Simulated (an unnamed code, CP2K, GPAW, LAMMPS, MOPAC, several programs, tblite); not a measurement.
# KI from cheap methods to r2SCAN, part 2 of 3

Aim: run KI through methods of unlike cost and see what each gets.

Several programs; a static lattice, no spin polarisation. The steps go on from the part before.

## Step 6: PBE/SZV (small basis, CP2K 2026.2)

Contents of run.inp:

```
&GLOBAL
 PROJECT run
 RUN_TYPE ENERGY_FORCE
 PRINT_LEVEL LOW
&END GLOBAL
&FORCE_EVAL
 METHOD QS
 STRESS_TENSOR ANALYTICAL
 &DFT
  BASIS_SET_FILE_NAME BASIS_MOLOPT
  POTENTIAL_FILE_NAME GTH_POTENTIALS
  &QS
   EXTRAPOLATION USE_GUESS
  &END QS
  &MGRID
   CUTOFF 500
   REL_CUTOFF 50
  &END MGRID
  &XC
   &XC_FUNCTIONAL PBE
   &END XC_FUNCTIONAL
  &END XC
  &KPOINTS
   SCHEME MONKHORST-PACK 5 5 5
   SYMMETRY F
   FULL_GRID F
  &END KPOINTS
  &SCF
   ADDED_MOS 8
   EPS_SCF 1e-6
   MAX_SCF 80
   &DIAGONALIZATION
   &END DIAGONALIZATION
   &MIXING
    METHOD BROYDEN_MIXING
    ALPHA 0.3
   &END MIXING
   &SMEAR
    METHOD FERMI_DIRAC
    ELECTRONIC_TEMPERATURE [K] 232
   &END SMEAR
   &PRINT
    &ITERATION_INFO
    &END ITERATION_INFO
   &END PRINT
  &END SCF
  &PRINT
   &BAND_STRUCTURE
    FILE_NAME bands.bs
    ADDED_MOS 6
    &KPOINT_SET
     UNITS B_VECTOR
     SPECIAL_POINT 0.00000000 0.00000000 0.00000000
     NPOINTS 0
    &END KPOINT_SET
    &KPOINT_SET
     UNITS B_VECTOR
     SPECIAL_POINT 0.00000000 0.50000000 0.00000000
     NPOINTS 0
    &END KPOINT_SET
    &KPOINT_SET
     UNITS B_VECTOR
     SPECIAL_POINT 0.50000000 0.50000000 0.00000000
     NPOINTS 0
    &END KPOINT_SET
    &KPOINT_SET
     UNITS B_VECTOR
     SPECIAL_POINT 0.50000000 0.50000000 0.50000000
     NPOINTS 0
    &END KPOINT_SET
    &KPOINT_SET
     UNITS B_VECTOR
     SPECIAL_POINT 0.00000000 0.50000000 0.50000000
     NPOINTS 0
    &END KPOINT_SET
    &KPOINT_SET
     UNITS B_VECTOR
     SPECIAL_POINT 0.25000000 0.00000000 0.00000000
     NPOINTS 0
    &END KPOINT_SET
    &KPOINT_SET
     UNITS B_VECTOR
     SPECIAL_POINT 0.00000000 0.25000000 0.00000000
     NPOINTS 0
    &END KPOINT_SET
    &KPOINT_SET
     UNITS B_VECTOR
     SPECIAL_POINT 0.00000000 0.00000000 0.25000000
     NPOINTS 0
    &END KPOINT_SET
    &KPOINT_SET
     UNITS B_VECTOR
     SPECIAL_POINT 0.25000000 0.25000000 0.00000000
     NPOINTS 0
    &END KPOINT_SET
    &KPOINT_SET
     UNITS B_VECTOR
     SPECIAL_POINT 0.25000000 0.00000000 0.25000000
     NPOINTS 0
    &END KPOINT_SET
    &KPOINT_SET
     UNITS B_VECTOR
     SPECIAL_POINT 0.00000000 0.25000000 0.25000000
     NPOINTS 0
    &END KPOINT_SET
    &KPOINT_SET
     UNITS B_VECTOR
     SPECIAL_POINT 0.25000000 0.25000000 0.25000000
     NPOINTS 0
    &END KPOINT_SET
   &END BAND_STRUCTURE
  &END PRINT
 &END DFT
 &SUBSYS
  &CELL
   A 4.29094012 0.00000000 0.00000000
   B -0.00000000 4.29094012 0.00000000
   C -0.00000000 -0.00000000 4.29094012
  &END CELL
  &COORD
   SCALED
   K -0.00000000 -0.00000000 0.00000000
   I 0.50000000 0.50000000 0.50000000
  &END COORD
  &KIND K
   BASIS_SET SZV-MOLOPT-SR-GTH
   POTENTIAL GTH-PBE
  &END KIND
  &KIND I
   BASIS_SET SZV-MOLOPT-SR-GTH
   POTENTIAL GTH-PBE
  &END KIND
 &END SUBSYS
 &PRINT
  &STRESS_TENSOR
  &END STRESS_TENSOR
  &FORCES
  &END FORCES
 &END PRINT
&END FORCE_EVAL
```

Run with:

```
> cp2k.psmp -i run.inp
```

What it wrote:

```text
ud_86_

 CP2K| version string:                                       CP2K version 2026.2
 CP2K|            -lib tblite libvori libbqb
 CP2K| Input file name                                                   run.inp

 GLOBAL| Force Environment number                                              1
 GLOBAL| Cholesky decomposition library                                ScaLAPACK
 GLOBAL| Direct generalized diagonalization requested                          F
 GLOBAL| Matrix multiplication library                                 ScaLAPACK

 GENERATE|  Preliminary Number of Bonds generated:                             0
 GENERATE|  Achieved consistency in connectivity generation.

 *******************************************************************************
 *******************************************************************************
 **                                                                           **
 **     #####                         ##              ##                      **
 **    ##   ##            ##          ##              ##                      **
 **   ##     ##                       ##            ######                    **
 **   ##     ##  ##   ##  ##   #####  ##  ##   ####   ##    #####    #####    **
 **   ##     ##  ##   ##  ##  ##      ## ##   ##      ##   ##   ##  ##   ##   **
 **   ##  ## ##  ##   ##  ##  ##      ####     ###    ##   ######   ######    **
 **    ##  ###   ##   ##  ##  ##      ## ##      ##   ##   ##       ##        **
 **     #######   #####   ##   #####  ##  ##  ####    ##    #####   ##        **
 **           ##                                                    ##        **
 **                                                                           **
 **                                                ... make the atoms dance   **
 **                                                                           **
 **                      J. Chem. Phys. 152, 194103 (2020)                    **
 **                                                                           **
 *******************************************************************************

 *** available. The full set of unoccupied MOs will be used. Use           ***
 *** 'ADDED_MOS -1' to always use all available MOs and to get rid of this ***
 *** warning.                                                              ***

 TOTAL NUMBERS AND MAXIMUM NUMBERS

  Total number of            - Atomic kinds:                                   2
                             - Atoms:                                          2
                             - Shell sets:                                     2
                             - Shells:                                         5
                             - Primitive Cartesian functions:                 11
                             - Cartesian basis functions:                      9
                             - Spherical basis functions:                      9

  Maximum angular momentum of- Orbital basis functions:                        1
                             - Local part of the GTH pseudopotential:          2
                             - Non-local part of the GTH pseudopotential:      4

 SCF PARAMETERS         Density guess:                                    ATOMIC
                        --------------------------------------------------------
                        max_scf:                                              80
                        max_scf_history:                                       0
                        max_diis:                                              4
                        --------------------------------------------------------
                        eps_scf:                                        1.00E-06
                        eps_scf_history:                                0.00E+00
                        eps_diis:                                       1.00E-01
                        eps_eigval:                                     1.00E-05
                        --------------------------------------------------------
                        level_shift [a.u.]:                             0.000000
                        added MOs                                         1    0
                        --------------------------------------------------------
                        Mixing method:                            BROYDEN_MIXING
                                                charge density mixing in g-space
                        --------------------------------------------------------
                        Smear method:                                FERMI_DIRAC
                        Electronic temperature [K]:                        232.0
                        Electronic temperature [a.u.]:                  7.35E-04
                        Accuracy threshold:                             1.00E-10
                        --------------------------------------------------------
                        No outer SCF

 Extrapolation method: initial_guess

 Number of electrons:                                                         16
 Number of occupied orbitals:                                                  8
 Number of molecular orbitals:                                                 9

 Number of orbital functions:                                                  9
 Number of independent orbital functions:                                      9

 SCF WAVEFUNCTION OPTIMIZATION

  ------------------------------------------------------------------------------
     1 NoMix/Diag. 0.30E+00     0.89512962       -39.8302723768 -3.98E+01
     2 Broy./Diag. 0.30E+00     0.02648772       -39.4991176747  3.31E-01
     3 Broy./Diag. 0.30E+00     0.09264955       -39.7472637663 -2.48E-01
     4 Broy./Diag. 0.30E+00     0.00248806       -39.7890364998 -4.18E-02
     5 Broy./Diag. 0.30E+00     0.00316913       -39.7890868868 -5.04E-05
     6 Broy./Diag. 0.30E+00     0.00008511       -39.7881181063  9.69E-04
     7 Broy./Diag. 0.30E+00     0.00016620       -39.7862813558  1.84E-03
     8 Broy./Diag. 0.30E+00     0.00000077       -39.7863067384 -2.54E-05

  *** SCF run converged in     8 steps ***

  Electronic density on regular grids:        -16.0000000005       -0.0000000005
  Core density on regular grids:               15.9999999979       -0.0000000021
  Total charge density on r-space grids:       -0.0000000026
  Total charge density g-space grids:          -0.0000000026

  Overlap energy of the core charge distribution:               0.00000000000000
  Self energy of the core charge distribution:                -81.80748961442467
  Core Hamiltonian energy:                                     18.92570526172576
  Hartree energy:                                              29.84071317861995
  Exchange-correlation energy:                                 -6.74523556435458
  Electronic entropic energy:                                  -0.00000000000000
  Fermi energy:                                                 0.18075769291837

  Total energy:                                               -39.78630673843355
  Total energy (extrapolated to T->0):                        -39.78630673843355

 KPOINTS| Band Structure Calculation
 KPOINTS| Number of k-point sets                                              12
 KPOINTS| Number of added MOs/bands                                            6
 KPOINTS| Number of k-points in set    1                                       1
 KPOINTS| In units of b-vector [2pi/Bohr]
 KPOINTS| Special point     1 not specifi     0.000000     0.000000     0.000000
 KPOINTS| Number of k-points in set    2                                       1
 KPOINTS| In units of b-vector [2pi/Bohr]
 KPOINTS| Special point     1 not specifi     0.000000     0.500000     0.000000
 KPOINTS| Number of k-points in set    3                                       1
 KPOINTS| In units of b-vector [2pi/Bohr]
 KPOINTS| Special point     1 not specifi     0.500000     0.500000     0.000000
 KPOINTS| Number of k-points in set    4                                       1
 KPOINTS| In units of b-vector [2pi/Bohr]
 KPOINTS| Special point     1 not specifi     0.500000     0.500000     0.500000
 KPOINTS| Number of k-points in set    5                                       1
 KPOINTS| In units of b-vector [2pi/Bohr]
 KPOINTS| Special point     1 not specifi     0.000000     0.500000     0.500000
 KPOINTS| Number of k-points in set    6                                       1
 KPOINTS| In units of b-vector [2pi/Bohr]
 KPOINTS| Special point     1 not specifi     0.250000     0.000000     0.000000
 KPOINTS| Number of k-points in set    7                                       1
 KPOINTS| In units of b-vector [2pi/Bohr]
 KPOINTS| Special point     1 not specifi     0.000000     0.250000     0.000000
 KPOINTS| Number of k-points in set    8                                       1
 KPOINTS| In units of b-vector [2pi/Bohr]
 KPOINTS| Special point     1 not specifi     0.000000     0.000000     0.250000
 KPOINTS| Number of k-points in set    9                                       1
 KPOINTS| In units of b-vector [2pi/Bohr]
 KPOINTS| Special point     1 not specifi     0.250000     0.250000     0.000000
 KPOINTS| Number of k-points in set   10                                       1
 KPOINTS| In units of b-vector [2pi/Bohr]
 KPOINTS| Special point     1 not specifi     0.250000     0.000000     0.250000
 KPOINTS| Number of k-points in set   11                                       1
 KPOINTS| In units of b-vector [2pi/Bohr]
 KPOINTS| Special point     1 not specifi     0.000000     0.250000     0.250000
 KPOINTS| Number of k-points in set   12                                       1
 KPOINTS| In units of b-vector [2pi/Bohr]
 KPOINTS| Special point     1 not specifi     0.250000     0.250000     0.250000

 ENERGY| Total FORCE_EVAL ( QS ) energy [hartree]            -39.786304003202858

 FORCES| Atomic forces [hartree/bohr]
 FORCES|   Atom     x               y               z               |f|
 FORCES|      1  2.89292065E-10  2.89337276E-10  2.89325014E-10   5.01113681E-10
 FORCES|      2 -2.67185194E-10 -2.67235180E-10 -2.67209898E-10   4.62821455E-10
 FORCES| Sum     2.21068709E-11  2.21020961E-11  2.21151159E-11
 FORCES| Total atomic force                                       3.82922282E-11

 STRESS| Analytical stress tensor [bar]
 STRESS|                        x                   y                   z
 STRESS|      x        2.00692528307E+04   2.36222134831E-04   2.36221893285E-04
 STRESS|      y        2.36222134831E-04   2.00692528307E+04   2.36221110915E-04
 STRESS|      z        2.36221893285E-04   2.36221110915E-04   2.00692528307E+04
 STRESS| 1/3 Trace                                             2.00692528307E+04
 STRESS| Determinant                                           8.08339148620E+12

 STRESS| Eigenvectors and eigenvalues of the analytical stress tensor [bar]
 STRESS|                        1                   2                   3
 STRESS| Eigenvalues   2.00692525944E+04   2.00692525944E+04   2.00692533031E+04
 STRESS|      x          -0.408243682969      0.707106781185      0.577353527156
 STRESS|      y          -0.408246387311     -0.707106781185      0.577351614919
 STRESS|      z           0.816499836230     -0.000002342020      0.577345665465
```

Hardware: 2 threads of Arm Neoverse V1, shared host.

Gap 2.97 eV; pressure 2.0 GPa.

Further single points at scaled volumes (the reference cell, shape and fractional coordinates held; logs not shown):

| volume (Å³/atom) | energy (meV/atom, from the lowest) |
| --- | --- |
| 34.76 | 136.1 |
| 37.13 | 67.6 |
| 39.50 | 26.9 |
| 41.87 | 6.1 |
| 44.24 | 0.0 |

The lowest point lies at the end of the range, so no fit is made.

(Continued in part 3 of 3.)
